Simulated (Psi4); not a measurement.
# TaF5 (tantalum pentafluoride): M06-L/def2-SVP (core potential)

Aim: the vertical ionisation energy of TaF5 (tantalum pentafluoride) at M06-L/def2-SVP (core potential), from 2 runs. 

The results are computed with Psi4 1.11.

6 further runs of the same task are left out: 6 that didn't finish.

## 1. The system as given

The species is TaF5 (6 atoms), meant as a singlet with charge 0. As SMILES, `F[Ta](F)(F)(F)F`. The shape is that of a PBE0-D4/def2-TZVP optimisation.

Bond lengths: F1–Ta2 1.876 Å, Ta2–F3 1.846 Å, Ta2–F4 1.846 Å, Ta2–F5 1.876 Å, Ta2–F6 1.846 Å. Angles: F1–Ta2–F3 90.0°, F1–Ta2–F4 90.0°, F1–Ta2–F5 180.0°, F1–Ta2–F6 90.0°, F3–Ta2–F4 120.0°, F3–Ta2–F5 90.0°, F3–Ta2–F6 120.0°, F4–Ta2–F5 90.0°, F4–Ta2–F6 120.0°, F5–Ta2–F6 90.0°.

## 2. Energy and forces at M06-L/def2-SVP (core potential)

Input file job.in:

```
memory 2200 MB

molecule geom {
  0 1
  F     -1.030170    -1.289830     0.890600
  Ta     0.000080    -0.000050     0.000020
  F      1.542230    -0.861760     0.535750
  F     -0.806180    -0.458120    -1.596180
  F      1.030090     1.290020    -0.890420
  F     -0.736030     1.319740     1.060250
  symmetry c1
}

set {
  basis                def2-SVP
  puream               true
  e_convergence        1e-09
  d_convergence        1e-08
  scf_type             pk
  dft_radial_points    99
  dft_spherical_points 590
}

e_tot, wfn = gradient("m06-l", return_wfn=True)
oeprop(wfn, "MAYER_INDICES", "MULLIKEN_CHARGES", "DIPOLE", title="M06-L")
```

Launch:

```bash
$ psi4 job.in job.out -n 1
```

job.out:

```text
[...]
    !!!  WARNING: ECP capability is in beta. Please check occupations closely.  !!!
[...]
  Running in c1 symmetry.
[...]
  Nuclear repulsion =  316.003001731711834
[...]
  Multiplicity = 1
[...]
  Nalpha       = 29
  Nbeta        = 29
[...]
    Number of basis functions: 102
[...]
   @RKS iter   1:  -555.67290964231870   -7.40054e-01   1.11799e-02 DIIS/ADIIS
[...]
   @RKS iter  12:  -556.16415540777678   -2.38742e-11   8.34922e-09 DIIS
[...]
    Orbital Energies [Eh]
    ---------------------
    Doubly Occupied:
       1A    -24.545584     2A    -24.545563     3A    -24.545540
       4A    -24.513857     5A    -24.513711     6A     -2.809647
       7A     -1.589762     8A     -1.589760     9A     -1.582187
      10A     -1.182352    11A     -1.155304    12A     -1.155289
      13A     -1.154524    14A     -1.116408    15A     -0.497406
      16A     -0.488708    17A     -0.488697    18A     -0.474627
      19A     -0.474612    20A     -0.468830    21A     -0.429603
      22A     -0.428391    23A     -0.428375    24A     -0.427985
      25A     -0.399623    26A     -0.399614    27A     -0.394745
      28A     -0.390439    29A     -0.390421
[...]
  @RKS Final Energy:  -556.16415540777678
   => Energetics <=
    Nuclear Repulsion Energy =            316.0030017317118336
    One-Electron Energy =               -1421.1123560861474289
    Two-Electron Energy =                 608.0724602904099356
    DFT Exchange-Correlation Energy =     -59.1272613437509520
    Empirical Dispersion Energy =           0.0000000000000000
    VV10 Nonlocal Energy =                  0.0000000000000000
    Total Energy =                       -556.1641554077767751
[...]
  -Total Gradient:
     Atom            X                  Y                   Z
    ------   -----------------  -----------------  -----------------
       1        0.007681320440     0.009568420427    -0.006568150399
       2        0.000011656872    -0.000014160719    -0.000005669929
       3       -0.012458747730     0.006997172191    -0.004276576095
       4        0.006463128009     0.003670400005     0.012792821516
       5       -0.007605465785    -0.009573845319     0.006646555209
       6        0.005966293476    -0.010655752400    -0.008533095297
[...]
 Multipole Moments:
 ------------------------------------------------------------------------------------
     Multipole            Electronic (a.u.)      Nuclear  (a.u.)        Total (a.u.)
 ------------------------------------------------------------------------------------
 L = 1.  Multiply by 2.5417464519 to convert [e a0] to [Debye]
 Dipole X            :          0.0047320           -0.0043522            0.0003798
 Dipole Y            :         -0.0030728            0.0028384           -0.0002344
 Dipole Z            :          0.0010520           -0.0009461            0.0001059
 Magnitude           :                                                    0.0004587
[...]
  Mulliken Charges: (a.u.)
   Center  Symbol    Alpha    Beta     Spin     Total
       1     F     4.69072  4.69072  0.00000 -0.38145
       2    TA     5.62278  5.62278  0.00000  1.75443
       3     F     4.66525  4.66525  0.00000 -0.33050
       4     F     4.66528  4.66528  0.00000 -0.33055
       5     F     4.69072  4.69072  0.00000 -0.38145
       6     F     4.66524  4.66524  0.00000 -0.33048
   Total alpha = 29.00000, Total beta = 29.00000, Total charge =  0.00000
  Mayer Bond Indices:
[...]
```


## 3. The doublet cation

Input file input.json:

```json
{
 "schema_name": "qcschema_input",
 "schema_version": 1,
 "molecule": {
  "schema_name": "qcschema_molecule",
  "schema_version": 2,
  "symbols": ["F", "Ta", "F", "F", "F", "F"],
  "geometry": [-1.94673916, -2.43742545, 1.68299009, 0.00015118, -9.449e-05, 3.779e-05, 2.91439232, -1.62849039, 1.01242077, -1.52345941, -0.86572133, -3.01634305, 1.94658798, 2.4377845, -1.68264994, -1.39089512, 2.49394716, 2.00358212],
  "molecular_charge": 1,
  "molecular_multiplicity": 2,
  "fix_symmetry": "c1"
 },
 "driver": "gradient",
 "model": {
  "method": "m06-l",
  "basis": "def2-SVP"
 },
 "keywords": {
  "reference": "uks",
  "puream": true,
  "e_convergence": 1e-09,
  "d_convergence": 1e-08,
  "scf_type": "pk",
  "dft_radial_points": 99,
  "dft_spherical_points": 590,
  "maxiter": 100,
  "scf_properties": ["LOWDIN_CHARGES", "MULLIKEN_CHARGES", "QUADRUPOLE"]
 }
}
```

Launch:

```bash
$ psi4 --qcschema input.json -n 1 --memory 2200MB
```

stdout:

```text
[...]
    !!!  WARNING: ECP capability is in beta. Please check occupations closely.  !!!
[...]
  Running in c1 symmetry.
[...]
  Nuclear repulsion =  316.003001651506111
[...]
  Multiplicity = 2
[...]
  Nalpha       = 29
  Nbeta        = 28
[...]
    Number of basis functions: 102
[...]
   @UKS iter   1:  -555.28124592792165   -2.38369e-01   9.08080e-03 ADIIS/DIIS
[...]
   @UKS iter  27:  -555.64981532898946   -2.04636e-12   6.54827e-09 DIIS
[...]
   @S^2 Observed:                7.575056320E-01
[...]
    Orbital Energies [Eh]
    ---------------------
    Alpha Occupied:
       1A    -24.835196     2A    -24.818564     3A    -24.818415
       4A    -24.807475     5A    -24.807162     6A     -3.070418
       7A     -1.849744     8A     -1.847553     9A     -1.847264
      10A     -1.451619    11A     -1.449904    12A     -1.420469
      13A     -1.410985    14A     -1.409511    15A     -0.766103
      16A     -0.759099    17A     -0.747062    18A     -0.740759
      19A     -0.738642    20A     -0.729362    21A     -0.707488
      22A     -0.702493    23A     -0.690827    24A     -0.682340
      25A     -0.679629    26A     -0.676710    27A     -0.675579
      28A     -0.672394    29A     -0.662810
    Alpha Virtual:
[...]
  @UKS Final Energy:  -555.64981532898946
   => Energetics <=
    Nuclear Repulsion Energy =            316.0030016515061106
    One-Electron Energy =               -1405.6321218068533199
    Two-Electron Energy =                 592.6074863016315248
    DFT Exchange-Correlation Energy =     -58.6281814752738342
    Empirical Dispersion Energy =           0.0000000000000000
    VV10 Nonlocal Energy =                  0.0000000000000000
    Total Energy =                       -555.6498153289894617
[...]
 Multipole Moments:
 ------------------------------------------------------------------------------------
     Multipole            Electronic (a.u.)      Nuclear  (a.u.)        Total (a.u.)
 ------------------------------------------------------------------------------------
 L = 1.  Multiply by 2.5417464519 to convert [e a0] to [Debye]
 Dipole X            :          0.1360607           -0.0043523            0.1317084
 Dipole Y            :         -0.0755850            0.0028385           -0.0727465
 Dipole Z            :          0.0479189           -0.0009461            0.0469729
 Magnitude           :                                                    0.1576249
 L = 2.  Multiply by 1.3450342976 to convert [e a0^2] to [Debye ang]
 Quadrupole XX       :       -214.4838938          182.9537873          -31.5301065
 Quadrupole XY       :        -23.8736895           23.3496542           -0.5240353
[...]
  Mulliken Charges: (a.u.)
   Center  Symbol    Alpha    Beta     Spin     Total
       1     F     4.74146  4.43492  0.30654 -0.17638
       2    TA     5.48231  5.61569 -0.13338  1.90200
       3     F     4.70000  4.45820  0.24181 -0.15820
       4     F     4.66720  4.52858  0.13863 -0.19578
       5     F     4.74146  4.43491  0.30655 -0.17638
       6     F     4.66757  4.52771  0.13986 -0.19527
   Total alpha = 29.00000, Total beta = 28.00000, Total charge =  1.00000
  Lowdin Charges: (a.u.)
   Center  Symbol    Alpha    Beta     Spin     Total
[...]
  -Total Gradient:
     Atom            X                  Y                   Z
    ------   -----------------  -----------------  -----------------
       1        0.014521692797     0.025810912982    -0.017678923537
       2        0.013607976494    -0.007493353137     0.004886805295
       3       -0.015928831861     0.008978404084    -0.005420669528
       4        0.005459216564    -0.000578540411     0.005477150320
       5       -0.022955972664    -0.021118563507     0.014719093460
       6        0.005413651302    -0.005635602769    -0.001900648566
[...]
```

The result, in JSON:

```text
{
 "driver": "gradient",
 "model": {
  "method": "m06-l",
  "basis": "def2-SVP"
 },
 "success": true,
 "return_result": [0.0145216927970378, 0.025810912982398043, -0.017678923537242153, 0.013607976493731456, -0.007493353136651031, 0.004886805295355146, -0.01592883186054697, 0.00897840408378682, -0.005420669527792937, 0.00545921656378362, -0.0005785404105278086, 0.005477150319599278, -0.022955972663732116, -0.02111856350743191, 0.014719093460135724, 0.005413651301551345, -0.0056356027692706645, -0.0019006485657356298],
 "properties": {
  "calcinfo_nbasis": 102,
  "calcinfo_nmo": 102,
  "calcinfo_nalpha": 29,
  "calcinfo_nbeta": 28,
  "calcinfo_natom": 6,
  "nuclear_repulsion_energy": 316.0030016515061,
  "return_energy": -555.6498153289895,
  "return_gradient": [0.0145216927970378, 0.025810912982398043, -0.017678923537242153, 0.013607976493731456, -0.007493353136651031, 0.004886805295355146, -0.01592883186054697, 0.00897840408378682, -0.005420669527792937, 0.00545921656378362, -0.0005785404105278086, 0.005477150319599278, -0.022955972663732116, -0.02111856350743191, 0.014719093460135724, 0.005413651301551345, -0.0056356027692706645, -0.0019006485657356298],
  "scf_one_electron_energy": -1405.6321218068533,
  "scf_two_electron_energy": 592.6074863016315,
  "scf_xc_energy": -58.628181475273834,
  "scf_dipole_moment": [0.13170844524725922, -0.07274649143067147, 0.046972866218723874],
  "scf_total_energy": -555.6498153289895,
  "scf_total_gradient": [0.0145216927970378, 0.025810912982398043, -0.017678923537242153, 0.013607976493731456, -0.007493353136651031, 0.004886805295355146, -0.01592883186054697, 0.00897840408378682, -0.005420669527792937, 0.00545921656378362, -0.0005785404105278086, 0.005477150319599278, -0.022955972663732116, -0.02111856350743191, 0.014719093460135724, 0.005413651301551345, -0.0056356027692706645, -0.0019006485657356298],
  "scf_iterations": 27
 }
}
```


## 4. Outcome

Level: M06-L/def2-SVP (core potential).

| quantity | value |
| --- | --- |
| singlet TaF5: total energy | -556.16416 Eh |
| singlet TaF5: dipole moment | 0.00 D |
| singlet TaF5: HOMO energy | -10.62 eV |
| singlet TaF5: LUMO energy | -3.28 eV |
| singlet TaF5: HOMO–LUMO gap | 7.34 eV |
| singlet TaF5: largest force on an atom | 0.767 eV/Å |
| doublet cation: total energy | -555.64982 Eh |
| doublet cation: HOMO energy (highest over α and β) | -17.52 eV |
| doublet cation: LUMO energy (lowest over α and β) | -17.32 eV |
| doublet cation: ⟨S²⟩ | 0.758 |
| doublet cation: largest force on an atom | 1.774 eV/Å |
| vertical ionisation energy (to the doublet cation) | 13.996 eV |

In words: The vertical ionisation energy comes to 14.00 eV (323 kcal/mol). The largest force (singlet TaF5) is 0.77 eV/Å: the shape isn't a stationary point for this species at this level. The negative HOMO energy of the first species, 10.62 eV, lies 3.37 eV below that difference.

Of two timed runs behind this (inputs of 6 atoms), the shorter took 83 s of wall time and the longer 3 min, on one thread of Intel Xeon Platinum 8259CL (Skylake/Cascade Lake). The hosts were shared with other jobs, which can slow a run.
